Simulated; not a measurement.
**C₄H₁₀O₅: geometry at several levels**

The task, for C₄H₁₀O₅: geometry at several levels.

Program: an electronic-structure code. Level of theory: the levels named in each step. These are calculated values, not measurements.

### 1 The system as given

Bond lengths (14 of 16 bonds, heavy atoms first): O2–C3 1.200 Å, C3–C4 1.503 Å, C4–O5 1.406 Å, O6–C7 1.202 Å, C7–C8 1.503 Å, C8–O9 1.388 Å, O1–H10 0.968 Å, O1–H11 0.960 Å, C3–H12 1.100 Å, C4–H13 1.098 Å, C4–H14 1.097 Å, O5–H15 0.976 Å, C7–H16 1.107 Å, C8–H17 1.106 Å. Angles (14 of 21 angles, heavy atoms first): O2–C3–C4 122.1°, C3–C4–O5 110.5°, O6–C7–C8 125.0°, C7–C8–O9 114.6°, O2–C3–H12 123.0°, C4–C3–H12 114.9°, C3–C4–H13 108.4°, C3–C4–H14 109.5°, O5–C4–H13 110.4°, O5–C4–H14 109.7°, C4–O5–H15 105.4°, O6–C7–H16 121.4°, C8–C7–H16 113.6°, C7–C8–H17 107.1°.

Coordinates:

```xyz
19

O    -1.9275    0.1422    1.1382
O    -0.0500   -2.2561    1.4173
C     0.1408   -1.3881    2.2236
C     0.9063   -0.1394    1.8880
O     1.3104   -0.1570    0.5415
O    -0.9189   -0.2195   -1.5681
C    -0.3351    0.3287   -2.4641
C     0.5661    1.5212   -2.3045
O     0.5951    2.0576   -1.0247
H    -1.5833    0.1220    0.2336
H    -2.8213   -0.2036    1.0865
H    -0.2202   -1.4453    3.2613
H     0.2590    0.7258    2.0822
H     1.7873   -0.0633    2.5380
H     0.8831   -0.9437    0.1530
H    -0.4080   -0.0347   -3.5071
H     1.5716    1.2166   -2.6487
H     0.2147    2.3086   -2.9820
H     0.8159    1.3449   -0.3919
```

### 2 A rough first relaxation, PBE-D4/def2-SVP

File input.yaml:

```yaml
crystal:
  periodic: [false, false, false]
  atoms:
    - { symbol: O, position_ang: [-1.92749, 0.14219, 1.1382] }
    - { symbol: O, position_ang: [-0.05004, -2.25612, 1.41731] }
    - { symbol: C, position_ang: [0.14082, -1.38813, 2.22359] }
    - { symbol: C, position_ang: [0.90634, -0.13936, 1.88797] }
    - { symbol: O, position_ang: [1.31038, -0.15696, 0.54154] }
    - { symbol: O, position_ang: [-0.91892, -0.2195, -1.5681] }
    - { symbol: C, position_ang: [-0.33505, 0.32873, -2.4641] }
    - { symbol: C, position_ang: [0.5661, 1.52122, -2.30447] }
    - { symbol: O, position_ang: [0.5951, 2.05759, -1.02471] }
    - { symbol: H, position_ang: [-1.58332, 0.12204, 0.23359] }
    - { symbol: H, position_ang: [-2.82125, -0.20364, 1.08653] }
    - { symbol: H, position_ang: [-0.22022, -1.44528, 3.26133] }
    - { symbol: H, position_ang: [0.25895, 0.72583, 2.0822] }
    - { symbol: H, position_ang: [1.78728, -0.06333, 2.53803] }
    - { symbol: H, position_ang: [0.88309, -0.94367, 0.15301] }
    - { symbol: H, position_ang: [-0.40802, -0.03466, -3.50705] }
    - { symbol: H, position_ang: [1.57165, 1.21656, -2.64871] }
    - { symbol: H, position_ang: [0.21467, 2.30864, -2.98203] }
    - { symbol: H, position_ang: [0.81591, 1.34492, -0.3919] }
basis:
  gaussian: { orbitals: def2-SVP }
hamiltonian:
  xc: pbe
  dispersion: d4
relax:
  f_tol: 0.03
  max_steps: 200
```

Command:

```console
> dft run input.yaml --threads 4 --pin off --max-ram 10240MiB --backend cpu --events-out ev --progress --plain --runs-dir out
```

Log:

```text
Warning: RAYON_NUM_THREADS=4 ignored (pool sized by the plan → 4); use --threads N
The last accepted step is kept in <dir> (removed where the run ends without a failure and the disk answers)
Engine: dft, aarch64-unknown-linux-gnu
Functional definition: PBE
  parameter kappa = 0.804
  parameter beta = 0.06672455060314922
  exchange = pbe_x(kappa = kappa, mu = beta*pi^2/3)
  correlation = pbe_c(beta = beta)
1927 factors; their error is unknown
mean field evaluation 1: about -14501.8647 eV, gradient 9.2e1 eV
mean field evaluation 2: about -14468.9970 eV, gradient 1.6e2 eV
mean field evaluation 4: about -14517.6376 eV, gradient 1.4e1 eV
mean field evaluation 8: about -14518.0140 eV, gradient 2.3e-1 eV
mean field evaluation 16: about -14517.9328 eV, gradient 3.0e-3 eV
mean field -14517.93276407 eV, -533.5241884714 hartree, gradient 3.0e-5 eV, S^2 0.000000; 0 other end points of the search recorded, 0 dependent functions left out
the calculation of the forces begins
reference -14517.93280325 eV, -533.5241899110 hartree; 37, 37 occupied and 139, 139 virtual orbitals, 1927 factors
relax step   1: F+E_penalty+E_count = -14518.30240358 eV  Δ(F+E_penalty+E_count) = +0.000e0 eV  max|allowed force component| = 1.219e0 eV/Å  Δτ_max = 0.0000 Å  (32 SCF iters, accepted)
these checks for a lower state are left out or cut short: starts, cluster_reference, orbital_swaps, neighbouring_geometries, increment
1927 factors; their error is unknown
mean field -14518.04498301 eV, -533.5283124414 hartree, gradient 9.5e-6 eV, S^2 0.000000; 0 other end points of the search recorded, 0 dependent functions left out
the calculation of the forces begins
reference -14518.04502256 eV, -533.5283138946 hartree; 37, 37 occupied and 139, 139 virtual orbitals, 1927 factors
relax step   2: F+E_penalty+E_count = -14518.41401950 eV  Δ(F+E_penalty+E_count) = -1.116e-1 eV  max|allowed force component| = 1.342e0 eV/Å  Δτ_max = 0.1921 Å  (39 SCF iters, accepted)
these checks for a lower state are left out or cut short: starts, cluster_reference, orbital_swaps, neighbouring_geometries, increment
1927 factors; their error is unknown
mean field evaluation 32: about -14518.0567 eV, gradient 3.8e-3 eV
mean field -14517.97043494 eV, -533.5255728503 hartree, gradient 1.0e-5 eV, S^2 0.000000; 0 other end points of the search recorded, 0 dependent functions left out
the calculation of the forces begins
reference -14517.97047443 eV, -533.5255743014 hartree; 37, 37 occupied and 139, 139 virtual orbitals, 1927 factors
relax step   3: F+E_penalty+E_count = -14518.34446942 eV  Δ(F+E_penalty+E_count) = +6.955e-2 eV  max|allowed force component| = 2.463e0 eV/Å  Δτ_max = 0.1942 Å  (38 SCF iters, rejected (line search))
[... from here on, the SCF cycles and remarks between the steps are left out ...]
relax step   4: F+E_penalty+E_count = -14518.47511948 eV  Δ(F+E_penalty+E_count) = -6.110e-2 eV  max|allowed force component| = 8.160e-1 eV/Å  Δτ_max = 0.0952 Å  (32 SCF iters, accepted)
relax step   5: F+E_penalty+E_count = -14518.50507026 eV  Δ(F+E_penalty+E_count) = -2.995e-2 eV  max|allowed force component| = 4.775e-1 eV/Å  Δτ_max = 0.1000 Å  (32 SCF iters, accepted)
relax step   6: F+E_penalty+E_count = -14518.53563633 eV  Δ(F+E_penalty+E_count) = -3.057e-2 eV  max|allowed force component| = 1.548e-1 eV/Å  Δτ_max = 0.1500 Å  (32 SCF iters, accepted)
relax step   7: F+E_penalty+E_count = -14518.55290888 eV  Δ(F+E_penalty+E_count) = -1.727e-2 eV  max|allowed force component| = 2.823e-1 eV/Å  Δτ_max = 0.1985 Å  (32 SCF iters, accepted)
relax step   8: F+E_penalty+E_count = -14518.56633067 eV  Δ(F+E_penalty+E_count) = -1.342e-2 eV  max|allowed force component| = 3.590e-1 eV/Å  Δτ_max = 0.1498 Å  (33 SCF iters, accepted)
relax step   9: F+E_penalty+E_count = -14518.57844468 eV  Δ(F+E_penalty+E_count) = -1.211e-2 eV  max|allowed force component| = 2.066e-1 eV/Å  Δτ_max = 0.0530 Å  (33 SCF iters, accepted)
relax step  10: F+E_penalty+E_count = -14518.57320362 eV  Δ(F+E_penalty+E_count) = +5.241e-3 eV  max|allowed force component| = 3.972e-1 eV/Å  Δτ_max = 0.0858 Å  (33 SCF iters, rejected (line search))
relax step  11: F+E_penalty+E_count = -14518.58551390 eV  Δ(F+E_penalty+E_count) = -7.069e-3 eV  max|allowed force component| = 1.264e-1 eV/Å  Δτ_max = 0.0429 Å  (34 SCF iters, accepted)
relax step  12: F+E_penalty+E_count = -14518.59283627 eV  Δ(F+E_penalty+E_count) = -7.322e-3 eV  max|allowed force component| = 1.135e-1 eV/Å  Δτ_max = 0.0910 Å  (33 SCF iters, accepted)
relax step  13: F+E_penalty+E_count = -14518.60097518 eV  Δ(F+E_penalty+E_count) = -8.139e-3 eV  max|allowed force component| = 4.206e-1 eV/Å  Δτ_max = 0.1427 Å  (33 SCF iters, accepted)
relax step  14: F+E_penalty+E_count = -14518.60966250 eV  Δ(F+E_penalty+E_count) = -8.687e-3 eV  max|allowed force component| = 1.070e0 eV/Å  Δτ_max = 0.1932 Å  (32 SCF iters, accepted)
relax step  15: F+E_penalty+E_count = -14518.63902255 eV  Δ(F+E_penalty+E_count) = -2.936e-2 eV  max|allowed force component| = 4.357e-1 eV/Å  Δτ_max = 0.1266 Å  (32 SCF iters, accepted)
relax step  16: F+E_penalty+E_count = -14518.63091636 eV  Δ(F+E_penalty+E_count) = +8.106e-3 eV  max|allowed force component| = 6.769e-1 eV/Å  Δτ_max = 0.2000 Å  (31 SCF iters, rejected (line search))
relax step  17: F+E_penalty+E_count = -14518.66319396 eV  Δ(F+E_penalty+E_count) = -2.417e-2 eV  max|allowed force component| = 2.314e-1 eV/Å  Δτ_max = 0.0976 Å  (32 SCF iters, accepted)
relax step  18: F+E_penalty+E_count = -14518.66907908 eV  Δ(F+E_penalty+E_count) = -5.885e-3 eV  max|allowed force component| = 1.446e-1 eV/Å  Δτ_max = 0.1000 Å  (32 SCF iters, accepted)
relax step  19: F+E_penalty+E_count = -14518.67067304 eV  Δ(F+E_penalty+E_count) = -1.594e-3 eV  max|allowed force component| = 2.482e-1 eV/Å  Δτ_max = 0.0746 Å  (32 SCF iters, accepted)
relax step  20: F+E_penalty+E_count = -14518.67160756 eV  Δ(F+E_penalty+E_count) = -9.345e-4 eV  max|allowed force component| = 1.225e-1 eV/Å  Δτ_max = 0.0602 Å  (32 SCF iters, accepted)
relax step  21: F+E_penalty+E_count = -14518.64593504 eV  Δ(F+E_penalty+E_count) = +2.567e-2 eV  max|allowed force component| = 9.200e-1 eV/Å  Δτ_max = 0.1428 Å  (32 SCF iters, rejected (line search))
relax step  22: F+E_penalty+E_count = -14518.67497310 eV  Δ(F+E_penalty+E_count) = -3.366e-3 eV  max|allowed force component| = 5.930e-2 eV/Å  Δτ_max = 0.0492 Å  (32 SCF iters, accepted)
relax step  23: F+E_penalty+E_count = -14518.67506052 eV  Δ(F+E_penalty+E_count) = -8.742e-5 eV  max|allowed force component| = 9.930e-2 eV/Å  Δτ_max = 0.0332 Å  (33 SCF iters, accepted)
these checks for a lower state are left out or cut short: starts, cluster_reference, orbital_swaps, neighbouring_geometries, increment
1927 factors; their error is unknown
mean field -14518.27816694 eV, -533.5368817925 hartree, gradient 9.6e-6 eV, S^2 0.000000; 0 other end points of the search recorded, 0 dependent functions left out
the calculation of the forces begins
reference -14518.27820438 eV, -533.5368831687 hartree; 37, 37 occupied and 139, 139 virtual orbitals, 1927 factors
relax step  24: F+E_penalty+E_count = -14518.67567585 eV  Δ(F+E_penalty+E_count) = -6.153e-4 eV  max|allowed force component| = 2.638e-2 eV/Å  Δτ_max = 0.0149 Å  (34 SCF iters, accepted)
1927 factors; their error is unknown
mean field evaluation 192: about -14518.3539 eV, gradient 1.9e0 eV
mean field -14518.27816694 eV, -533.5368817925 hartree, gradient 1.8e-5 eV, S^2 0.000000; 1 other end points of the search recorded, 0 dependent functions left out
the calculation of the forces begins
reference -14518.27820438 eV, -533.5368831687 hartree; 37, 37 occupied and 139, 139 virtual orbitals, 1927 factors
Total energy: -14518.67571330 eV, -533.5514913521 hartree
Atom 0 at    -1.714001     0.379603     0.935049 Å, force    -0.002452     0.007768    -0.017808 eV/Å
Atom 1 at    -0.000348    -2.035371     1.122063 Å, force     0.005250    -0.005186     0.011354 eV/Å
Atom 2 at    -0.082061    -1.132853     1.949066 Å, force    -0.009020     0.002085    -0.008626 eV/Å
Atom 3 at     1.013685    -0.075392     1.955377 Å, force     0.006885     0.001839     0.007629 eV/Å
Atom 4 at     1.693329    -0.161436     0.713050 Å, force    -0.006408    -0.003946    -0.006046 eV/Å
Atom 5 at    -1.169560    -0.629372    -1.724653 Å, force    -0.008332     0.005551     0.000372 eV/Å
Atom 6 at    -0.563064     0.121279    -2.464225 Å, force     0.026377    -0.013324     0.003271 eV/Å
Atom 7 at     0.216876     1.348782    -2.032321 Å, force    -0.006364     0.005173    -0.006292 eV/Å
Atom 8 at     0.255584     1.600339    -0.661755 Å, force     0.009041     0.003093     0.000621 eV/Å
Atom 9 at    -1.154151     0.995742     0.398462 Å, force     0.002775     0.008335     0.009267 eV/Å
Atom 10 at    -1.891317    -0.298334     0.249971 Å, force    -0.009184    -0.010543     0.005984 eV/Å
Atom 11 at    -0.821903    -1.140772     2.787331 Å, force     0.004668    -0.000364     0.000006 eV/Å
Atom 12 at     0.599910     0.939878     2.119239 Å, force     0.000815    -0.006753     0.001417 eV/Å
Atom 13 at     1.700268    -0.301456     2.809698 Å, force    -0.000229    -0.000687    -0.000706 eV/Å
Atom 14 at     1.379757    -1.058425     0.392881 Å, force     0.004638     0.004776     0.000060 eV/Å
Atom 15 at    -0.541205    -0.053920    -3.585134 Å, force    -0.006039     0.003512    -0.003424 eV/Å
Atom 16 at     1.233096     1.261997    -2.499878 Å, force    -0.003529     0.000402     0.001731 eV/Å
Atom 17 at    -0.255064     2.214076    -2.559796 Å, force    -0.001574    -0.001197     0.005116 eV/Å
Atom 18 at     0.886147     0.942704    -0.232197 Å, force    -0.007319    -0.000536    -0.003924 eV/Å
Dipole moment:     0.343270     0.253883    -0.267923 e Å
```

It took 1.9 min on 4 threads of Arm Neoverse N1, shared host; peak memory 0.26 GiB.

Step by step:

```csv
step,E - E(step 1) (eV),largest force component (eV/Å)
1,0.0000,1.2194
2,-0.1116,1.3422
3,-0.0421,2.4635
4,-0.1727,0.8160
5,-0.2027,0.4775
6,-0.2332,0.1548
7,-0.2505,0.2823
8,-0.2639,0.3590
9,-0.2760,0.2066
10,-0.2708,0.3972
11,-0.2831,0.1264
12,-0.2904,0.1135
13,-0.2986,0.4206
14,-0.3073,1.0704
15,-0.3366,0.4357
16,-0.3285,0.6769
17,-0.3608,0.2314
18,-0.3667,0.1446
19,-0.3683,0.2482
20,-0.3692,0.1225
21,-0.3435,0.9200
22,-0.3726,0.0593
23,-0.3727,0.0993
24,-0.3733,0.0264
```

Step 1 is the start. Steps 3, 10, 16, 21 were tried and not accepted.

Before: Bond lengths (14 of 16 bonds, heavy atoms first): O2–C3 1.200 Å, C3–C4 1.503 Å, C4–O5 1.406 Å, O6–C7 1.202 Å, C7–C8 1.503 Å, C8–O9 1.388 Å, O1–H10 0.968 Å, O1–H11 0.960 Å, C3–H12 1.100 Å, C4–H13 1.098 Å, C4–H14 1.097 Å, O5–H15 0.976 Å, C7–H16 1.107 Å, C8–H17 1.106 Å. Angles (14 of 21 angles, heavy atoms first): O2–C3–C4 122.1°, C3–C4–O5 110.5°, O6–C7–C8 125.0°, C7–C8–O9 114.6°, O2–C3–H12 123.0°, C4–C3–H12 114.9°, C3–C4–H13 108.4°, C3–C4–H14 109.5°, O5–C4–H13 110.4°, O5–C4–H14 109.7°, C4–O5–H15 105.4°, O6–C7–H16 121.4°, C8–C7–H16 113.6°, C7–C8–H17 107.1°.

After: Bond lengths (14 of 16 bonds, heavy atoms first): O2–C3 1.227 Å, C3–C4 1.523 Å, C4–O5 1.419 Å, O6–C7 1.216 Å, C7–C8 1.517 Å, C8–O9 1.394 Å, O1–H10 0.990 Å, O1–H11 0.980 Å, C3–H12 1.118 Å, C4–H13 1.109 Å, C4–H14 1.119 Å, O5–H15 1.003 Å, C7–H16 1.135 Å, C8–H17 1.122 Å. Angles (14 of 21 angles, heavy atoms first): O2–C3–C4 117.8°, C3–C4–O5 107.4°, O6–C7–C8 125.6°, C7–C8–O9 116.1°, O2–C3–H12 123.0°, C4–C3–H12 118.6°, C3–C4–H13 111.6°, C3–C4–H14 107.7°, O5–C4–H13 111.3°, O5–C4–H14 111.2°, C4–O5–H15 100.6°, O6–C7–H16 121.0°, C8–C7–H16 113.3°, C7–C8–H17 106.5°.

(Continued in part 2 of 4.)
